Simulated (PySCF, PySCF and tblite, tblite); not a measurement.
# 2-vinyl-1,3-dioxolane (C₅H₈O₂): a scan of pseudorotation, part 2 of 4

PySCF and tblite. Atoms count from 0. The steps go on from the part before.

## 7. Shieldings, coordinate held at 216: PBE0/pcSseg-1

Job settings and geometry (Å):

```
{"job": {"kind": "nmr", "xc": "PBE0", "basis": "pcSseg-1", "every": 2, "pop": false}, "charge": 0, "multiplicity": 1}
C      1.979598     1.222569    -0.088816
C      1.617792    -0.043518    -0.030754
C      0.428358    -0.549241     0.753436
O     -0.266630    -1.523153    -0.014064
C     -1.541733    -1.006847    -0.337537
C     -1.446550     0.470461     0.061552
O     -0.492135     0.448468     1.099158
H      2.835606     1.542254    -0.657841
H      1.431248     1.983319     0.442029
H      2.146479    -0.825744    -0.554963
H      0.782440    -1.015733     1.688345
H     -1.731489    -1.154237    -1.402711
H     -2.305997    -1.531689     0.249046
H     -2.372474     0.882328     0.459517
H     -1.090746     1.080702    -0.779392
```

The program printed:

```text
coarse grid: 12568 points
cycle   1  E = -345.1463882529  dE =  1.085e+00  |g| = 7.368e-01  |ddm| = 3.405e+00
cycle   2  E = -345.0659659221  dE =  8.042e-02  |g| = 1.012e+00  |ddm| = 1.242e+00
cycle   3  E = -345.2447649515  dE = -1.788e-01  |g| = 8.590e-02  |ddm| = 7.801e-01
cycle   4  E = -345.2460602167  dE = -1.295e-03  |g| = 3.262e-02  |ddm| = 8.105e-02
cycle   5  E = -345.2463003738  dE = -2.402e-04  |g| = 9.944e-03  |ddm| = 3.087e-02
cycle   6  E = -345.2463188897  dE = -1.852e-05  |g| = 4.478e-03  |ddm| = 9.679e-03
cycle   7  E = -345.2463237986  dE = -4.909e-06  |g| = 4.369e-04  |ddm| = 3.622e-03
final grid: 121432 points
cycle   8  E = -345.3109484949  dE = -2.207e-05  |g| = 1.401e-02  |ddm| = 2.471e-02
cycle   9  E = -345.3109120959  dE =  3.640e-05  |g| = 2.021e-02  |ddm| = 2.047e-02
cycle  10  E = -345.3109838327  dE = -7.174e-05  |g| = 1.081e-03  |ddm| = 1.265e-02
cycle  11  E = -345.3109840938  dE = -2.611e-07  |g| = 1.468e-04  |ddm| = 1.032e-03
cycle  12  E = -345.3109840975  dE = -3.696e-09  |g| = 6.643e-05  |ddm| = 1.542e-04
cycle  13  E = -345.3109840984  dE = -8.988e-10  |g| = 2.869e-05  |ddm| = 7.084e-05
converged SCF energy = -345.3109840984

GIAO shielding tensors (ppm)
atom      isotropic    diamagn.    paramagn.     s11        s22        s33       span
  0 C       67.789     254.132    -186.343    -46.512     73.728    176.151    222.663
  1 C       40.011     258.620    -218.609    -78.071     58.087    140.018    218.089
  2 C       77.040     244.174    -167.134     43.110     82.859    105.151     62.041
  3 O      257.010     399.391    -142.381    149.392    268.973    352.665    203.272
  4 C      118.246     245.972    -127.726     83.777    106.743    164.218     80.441
  5 C      119.526     247.720    -128.194     81.591    109.923    167.064     85.473
  6 O      259.973     398.394    -138.420    183.146    274.676    322.097    138.951
  7 H       26.339      28.752      -2.413     23.755     25.525     29.737      5.982
  8 H       25.947      31.738      -5.791     22.489     24.525     30.827      8.337
  9 H       25.725      31.532      -5.807     23.074     25.503     28.599      5.524
 10 H       25.571      29.313      -3.743     22.791     23.622     30.298      7.507
 11 H       27.557      29.305      -1.747     23.966     25.577     33.129      9.163
 12 H       27.713      28.852      -1.138     22.626     25.621     34.892     12.266
 13 H       27.609      29.267      -1.658     23.914     25.435     33.478      9.563
 14 H       27.705      31.408      -3.703     23.155     26.417     33.542     10.387
```

Run time: 11 s. Hardware: 1 thread of Intel Xeon 6975P-C, shared host; peak memory 0.75 GiB.

This run: HOMO -7.43 eV, LUMO 0.18 eV; dipole 1.45 D.

## 8. Shieldings, coordinate held at 288: PBE0/pcSseg-1

Job settings and geometry (Å):

```
{"job": {"kind": "nmr", "xc": "PBE0", "basis": "pcSseg-1", "every": 2, "pop": false}, "charge": 0, "multiplicity": 1}
C      1.863151     1.130938    -0.311870
C      1.546755    -0.094588     0.055623
C      0.390023    -0.427975     0.972047
O     -0.348810    -1.525248     0.493300
C     -1.275155    -0.976677    -0.416605
C     -1.530323     0.444478     0.128493
O     -0.528125     0.629522     1.110364
H      2.697837     1.335301    -0.960213
H      1.296638     1.977119     0.040280
H      2.094974    -0.963240    -0.280296
H      0.772878    -0.689664     1.968768
H     -0.848467    -0.937142    -1.427812
H     -2.162282    -1.609023    -0.414973
H     -2.503328     0.537822     0.618173
H     -1.442555     1.200764    -0.659188
```

The program printed:

```text
coarse grid: 12568 points
cycle   1  E = -345.1469241759  dE =  1.087e+00  |g| = 7.363e-01  |ddm| = 3.405e+00
cycle   2  E = -345.0655286849  dE =  8.140e-02  |g| = 1.014e+00  |ddm| = 1.286e+00
cycle   3  E = -345.2449598768  dE = -1.794e-01  |g| = 8.904e-02  |ddm| = 8.149e-01
cycle   4  E = -345.2463655287  dE = -1.406e-03  |g| = 3.446e-02  |ddm| = 8.551e-02
cycle   5  E = -345.2466303928  dE = -2.649e-04  |g| = 1.079e-02  |ddm| = 3.268e-02
cycle   6  E = -345.2466528870  dE = -2.249e-05  |g| = 4.579e-03  |ddm| = 1.055e-02
cycle   7  E = -345.2466580201  dE = -5.133e-06  |g| = 4.288e-04  |ddm| = 3.749e-03
final grid: 121432 points
cycle   8  E = -345.3114555409  dE = -2.575e-05  |g| = 1.397e-02  |ddm| = 2.747e-02
cycle   9  E = -345.3114180608  dE =  3.748e-05  |g| = 2.030e-02  |ddm| = 2.123e-02
cycle  10  E = -345.3114910050  dE = -7.294e-05  |g| = 1.102e-03  |ddm| = 1.325e-02
cycle  11  E = -345.3114912752  dE = -2.702e-07  |g| = 1.799e-04  |ddm| = 1.049e-03
cycle  12  E = -345.3114912803  dE = -5.105e-09  |g| = 9.357e-05  |ddm| = 1.929e-04
cycle  13  E = -345.3114912823  dE = -2.017e-09  |g| = 3.107e-05  |ddm| = 9.610e-05
cycle  14  E = -345.3114912826  dE = -2.278e-10  |g| = 5.638e-06  |ddm| = 2.731e-05
converged SCF energy = -345.3114912826

GIAO shielding tensors (ppm)
atom      isotropic    diamagn.    paramagn.     s11        s22        s33       span
  0 C       62.336     254.176    -191.839    -56.996     69.378    174.627    231.624
  1 C       41.445     258.773    -217.328    -71.755     56.954    139.137    210.891
  2 C       78.072     245.537    -167.465     44.189     86.022    104.005     59.815
  3 O      243.830     398.406    -154.576    147.317    255.992    328.182    180.865
  4 C      121.280     248.126    -126.846     83.448    111.052    169.340     85.892
  5 C      120.524     246.403    -125.879     84.095    108.550    168.926     84.831
  6 O      267.568     398.287    -130.719    170.378    288.569    343.755    173.377
  7 H       26.122      28.900      -2.778     23.186     25.536     29.644      6.458
  8 H       25.829      31.610      -5.782     22.072     24.513     30.900      8.829
  9 H       25.772      31.700      -5.928     23.174     25.663     28.480      5.306
 10 H       25.640      29.305      -3.665     22.937     23.487     30.497      7.559
 11 H       27.802      30.880      -3.078     24.346     25.465     33.595      9.250
 12 H       27.601      28.940      -1.339     23.719     25.474     33.610      9.891
 13 H       27.636      28.948      -1.311     23.019     25.486     34.404     11.385
 14 H       27.724      30.557      -2.833     23.887     25.905     33.379      9.492
```

Run time: 12 s. Hardware: 1 thread of Intel Xeon 6975P-C, shared host; peak memory 0.75 GiB.

This run: HOMO -7.63 eV, LUMO 0.08 eV; dipole 1.60 D.

## 9. Shieldings, coordinate held at 36: PBE0/pcSseg-1

Job settings and geometry (Å):

```
{"job": {"kind": "nmr", "xc": "PBE0", "basis": "pcSseg-1", "every": 2, "pop": false}, "charge": 0, "multiplicity": 1}
C      2.252330     1.086009    -0.247252
C      1.790487    -0.058258     0.215493
C      0.371201    -0.277869     0.657723
O     -0.210752    -1.358381    -0.065778
C     -1.488262    -0.953777    -0.513621
C     -1.736813     0.356198     0.244223
O     -0.433534     0.847005     0.449735
H      3.276599     1.196237    -0.559208
H      1.616943     1.951371    -0.322391
H      2.401466    -0.945325     0.293566
H      0.364096    -0.559330     1.735126
H     -1.460059    -0.787982    -1.597709
H     -2.215343    -1.734531    -0.279818
H     -2.230844     0.161392     1.207039
H     -2.298684     1.097929    -0.320847
```

The program printed:

```text
coarse grid: 12568 points
cycle   1  E = -345.1432995419  dE =  1.093e+00  |g| = 7.439e-01  |ddm| = 3.396e+00
cycle   2  E = -345.0568686507  dE =  8.643e-02  |g| = 1.031e+00  |ddm| = 1.299e+00
cycle   3  E = -345.2439714162  dE = -1.871e-01  |g| = 8.058e-02  |ddm| = 8.214e-01
cycle   4  E = -345.2450850401  dE = -1.114e-03  |g| = 3.075e-02  |ddm| = 7.433e-02
cycle   5  E = -345.2452984946  dE = -2.135e-04  |g| = 9.255e-03  |ddm| = 2.936e-02
cycle   6  E = -345.2453143575  dE = -1.586e-05  |g| = 4.273e-03  |ddm| = 8.848e-03
cycle   7  E = -345.2453188427  dE = -4.485e-06  |g| = 4.153e-04  |ddm| = 3.465e-03
final grid: 121432 points
cycle   8  E = -345.3102026728  dE = -2.451e-05  |g| = 1.357e-02  |ddm| = 2.370e-02
cycle   9  E = -345.3101709088  dE =  3.176e-05  |g| = 1.927e-02  |ddm| = 2.005e-02
cycle  10  E = -345.3102361102  dE = -6.520e-05  |g| = 1.157e-03  |ddm| = 1.207e-02
cycle  11  E = -345.3102364139  dE = -3.038e-07  |g| = 1.270e-04  |ddm| = 1.096e-03
cycle  12  E = -345.3102364169  dE = -2.980e-09  |g| = 4.630e-05  |ddm| = 1.257e-04
cycle  13  E = -345.3102364172  dE = -2.883e-10  |g| = 2.641e-05  |ddm| = 5.120e-05
converged SCF energy = -345.3102364172

GIAO shielding tensors (ppm)
atom      isotropic    diamagn.    paramagn.     s11        s22        s33       span
  0 C       65.564     254.038    -188.474    -48.675     68.779    176.587    225.262
  1 C       43.580     257.453    -213.872    -76.080     57.999    148.823    224.903
  2 C       78.027     243.214    -165.186     42.528     84.780    106.774     64.247
  3 O      257.467     400.151    -142.684    149.801    271.756    350.844    201.042
  4 C      119.136     246.087    -126.951     86.376    106.885    164.148     77.772
  5 C      116.500     246.904    -130.405     76.517    106.941    166.040     89.523
  6 O      252.861     399.930    -147.069    178.857    261.604    318.121    139.265
  7 H       26.214      28.196      -1.983     23.850     25.444     29.347      5.497
  8 H       25.817      32.068      -6.251     22.733     23.923     30.795      8.062
  9 H       25.448      30.592      -5.144     23.261     25.077     28.006      4.745
 10 H       25.991      30.176      -4.184     22.451     24.263     31.260      8.808
 11 H       27.691      30.169      -2.477     23.200     25.516     34.358     11.159
 12 H       27.600      28.593      -0.993     23.649     25.665     33.485      9.836
 13 H       27.609      29.404      -1.795     22.758     25.872     34.196     11.438
 14 H       27.412      29.370      -1.959     23.695     25.459     33.080      9.385
```

Run time: 11 s. Hardware: 1 thread of Intel Xeon 6975P-C, shared host; peak memory 0.75 GiB.

This run: HOMO -7.37 eV, LUMO 0.27 eV; dipole 1.43 D.

## 10. Shieldings, coordinate held at 108: PBE0/pcSseg-1

Job settings and geometry (Å):

```
{"job": {"kind": "nmr", "xc": "PBE0", "basis": "pcSseg-1", "every": 2, "pop": false}, "charge": 0, "multiplicity": 1}
C      2.310257     1.163911    -0.029478
C      1.819716    -0.051192     0.109191
C      0.395228    -0.339978     0.481144
O     -0.175907    -1.222855    -0.453644
C     -1.567377    -1.032217    -0.366958
C     -1.716985     0.426385     0.115045
O     -0.409514     0.814351     0.483757
H      3.337808     1.330394    -0.302560
H      1.691937     2.029844     0.130982
H      2.406602    -0.942721    -0.052980
H      0.363625    -0.808636     1.494133
H     -1.995054    -1.209959    -1.353692
H     -2.006428    -1.730791     0.358506
H     -2.393734     0.501249     0.974412
H     -2.060126     1.096859    -0.677097
```

The program printed:

```text
coarse grid: 12568 points
cycle   1  E = -345.1432166903  dE =  1.097e+00  |g| = 7.449e-01  |ddm| = 3.395e+00
cycle   2  E = -345.0534899865  dE =  8.973e-02  |g| = 1.039e+00  |ddm| = 1.341e+00
cycle   3  E = -345.2441632728  dE = -1.907e-01  |g| = 8.034e-02  |ddm| = 8.564e-01
cycle   4  E = -345.2452672199  dE = -1.104e-03  |g| = 3.104e-02  |ddm| = 7.414e-02
cycle   5  E = -345.2454824358  dE = -2.152e-04  |g| = 9.615e-03  |ddm| = 2.977e-02
cycle   6  E = -345.2454997844  dE = -1.735e-05  |g| = 4.313e-03  |ddm| = 9.217e-03
cycle   7  E = -345.2455042701  dE = -4.486e-06  |g| = 3.949e-04  |ddm| = 3.479e-03
final grid: 121432 points
cycle   8  E = -345.3100917408  dE = -2.392e-05  |g| = 1.400e-02  |ddm| = 2.543e-02
cycle   9  E = -345.3100578365  dE =  3.390e-05  |g| = 1.990e-02  |ddm| = 2.036e-02
cycle  10  E = -345.3101269336  dE = -6.910e-05  |g| = 1.181e-03  |ddm| = 1.254e-02
cycle  11  E = -345.3101272548  dE = -3.212e-07  |g| = 1.230e-04  |ddm| = 1.138e-03
cycle  12  E = -345.3101272578  dE = -2.973e-09  |g| = 4.170e-05  |ddm| = 1.189e-04
cycle  13  E = -345.3101272580  dE = -2.137e-10  |g| = 2.513e-05  |ddm| = 4.513e-05
converged SCF energy = -345.3101272580

GIAO shielding tensors (ppm)
atom      isotropic    diamagn.    paramagn.     s11        s22        s33       span
  0 C       63.965     253.686    -189.721    -51.321     67.423    175.794    227.115
  1 C       44.580     257.395    -212.815    -74.893     58.538    150.093    224.986
  2 C       78.492     243.345    -164.853     40.424     88.927    106.125     65.701
  3 O      239.431     400.012    -160.581    147.767    251.457    319.070    171.303
  4 C      118.709     246.799    -128.090     79.460    107.096    169.570     90.109
  5 C      119.041     245.196    -126.154     82.287    105.852    168.985     86.698
  6 O      260.307     400.529    -140.222    162.951    274.438    343.531    180.581
  7 H       26.142      28.083      -1.941     23.669     25.405     29.352      5.683
  8 H       25.698      31.915      -6.217     22.530     23.733     30.829      8.299
  9 H       25.427      30.602      -5.175     23.114     25.000     28.167      5.053
 10 H       26.175      30.259      -4.085     22.615     24.392     31.518      8.904
 11 H       27.437      29.127      -1.691     23.813     25.275     33.222      9.409
 12 H       27.676      29.320      -1.644     22.888     26.089     34.052     11.164
 13 H       27.574      29.001      -1.427     23.577     25.553     33.591     10.014
 14 H       27.509      29.686      -2.177     23.021     25.597     33.910     10.890
```

Wall time 11 s (1 thread of Intel Xeon 6975P-C, shared host); peak memory 0.75 GiB.

Key values: HOMO -7.53 eV, LUMO 0.26 eV; dipole 1.48 D.

## 11. Shieldings, coordinate held at 180.1: PBE0/pcSseg-1

Job settings and geometry (Å):

```
{"job": {"kind": "nmr", "xc": "PBE0", "basis": "pcSseg-1", "every": 2, "pop": false}, "charge": 0, "multiplicity": 1}
C      2.101983     1.219341    -0.040237
C      1.720156    -0.040580     0.014171
C      0.425970    -0.503489     0.635086
O     -0.220986    -1.378323    -0.270705
C     -1.582616    -1.019364    -0.313116
C     -1.550536     0.467253     0.047152
O     -0.465689     0.543442     0.946272
H      3.031481     1.512605    -0.496773
H      1.491950     2.000319     0.381415
H      2.303777    -0.847397    -0.402934
H      0.647346    -1.035574     1.581875
H     -1.960610    -1.224746    -1.314064
H     -2.154789    -1.590259     0.431631
H     -2.445949     0.818276     0.559648
H     -1.357540     1.083076    -0.841867
```

The program printed:

```text
coarse grid: 12568 points
cycle   1  E = -345.1458361441  dE =  1.087e+00  |g| = 7.389e-01  |ddm| = 3.404e+00
cycle   2  E = -345.0639107758  dE =  8.193e-02  |g| = 1.017e+00  |ddm| = 1.257e+00
cycle   3  E = -345.2450311736  dE = -1.811e-01  |g| = 8.340e-02  |ddm| = 7.927e-01
cycle   4  E = -345.2462322227  dE = -1.201e-03  |g| = 3.175e-02  |ddm| = 7.779e-02
cycle   5  E = -345.2464594169  dE = -2.272e-04  |g| = 9.765e-03  |ddm| = 3.054e-02
cycle   6  E = -345.2464771640  dE = -1.775e-05  |g| = 4.431e-03  |ddm| = 9.439e-03
cycle   7  E = -345.2464819036  dE = -4.740e-06  |g| = 4.213e-04  |ddm| = 3.561e-03
final grid: 121432 points
cycle   8  E = -345.3108649887  dE = -2.361e-05  |g| = 1.379e-02  |ddm| = 2.580e-02
cycle   9  E = -345.3108313575  dE =  3.363e-05  |g| = 1.968e-02  |ddm| = 1.986e-02
cycle  10  E = -345.3108993661  dE = -6.801e-05  |g| = 1.132e-03  |ddm| = 1.223e-02
cycle  11  E = -345.3108996546  dE = -2.885e-07  |g| = 1.344e-04  |ddm| = 1.063e-03
cycle  12  E = -345.3108996578  dE = -3.206e-09  |g| = 5.592e-05  |ddm| = 1.375e-04
cycle  13  E = -345.3108996584  dE = -5.571e-10  |g| = 2.961e-05  |ddm| = 6.369e-05
converged SCF energy = -345.3108996584

GIAO shielding tensors (ppm)
atom      isotropic    diamagn.    paramagn.     s11        s22        s33       span
  0 C       67.845     254.073    -186.229    -45.753     72.687    176.600    222.354
  1 C       41.417     258.432    -217.016    -77.486     56.924    144.812    222.298
  2 C       76.619     242.714    -166.095     42.486     81.398    105.972     63.486
  3 O      251.255     399.822    -148.567    157.803    262.566    333.396    175.593
  4 C      117.261     246.845    -129.584     80.472    108.854    162.457     81.985
  5 C      118.488     246.825    -128.337     83.788    108.733    162.942     79.154
  6 O      268.086     399.085    -130.999    175.708    285.310    343.239    167.530
  7 H       26.316      28.545      -2.229     23.841     25.487     29.620      5.779
  8 H       25.864      31.957      -6.093     22.601     24.194     30.799      8.198
  9 H       25.601      31.117      -5.516     23.078     25.289     28.437      5.360
 10 H       25.687      29.531      -3.844     22.565     23.730     30.764      8.199
 11 H       27.500      29.103      -1.603     23.825     25.546     33.130      9.305
 12 H       27.725      29.151      -1.426     22.628     25.773     34.774     12.146
 13 H       27.562      29.041      -1.479     23.802     25.467     33.418      9.616
 14 H       27.764      30.985      -3.221     22.874     26.120     34.299     11.424
```

Run time: 11 s. Hardware: 1 thread of Intel Xeon 6975P-C, shared host; peak memory 0.75 GiB.

Key values: HOMO -7.40 eV, LUMO 0.29 eV; dipole 1.37 D.

[end of part 2 of 4]
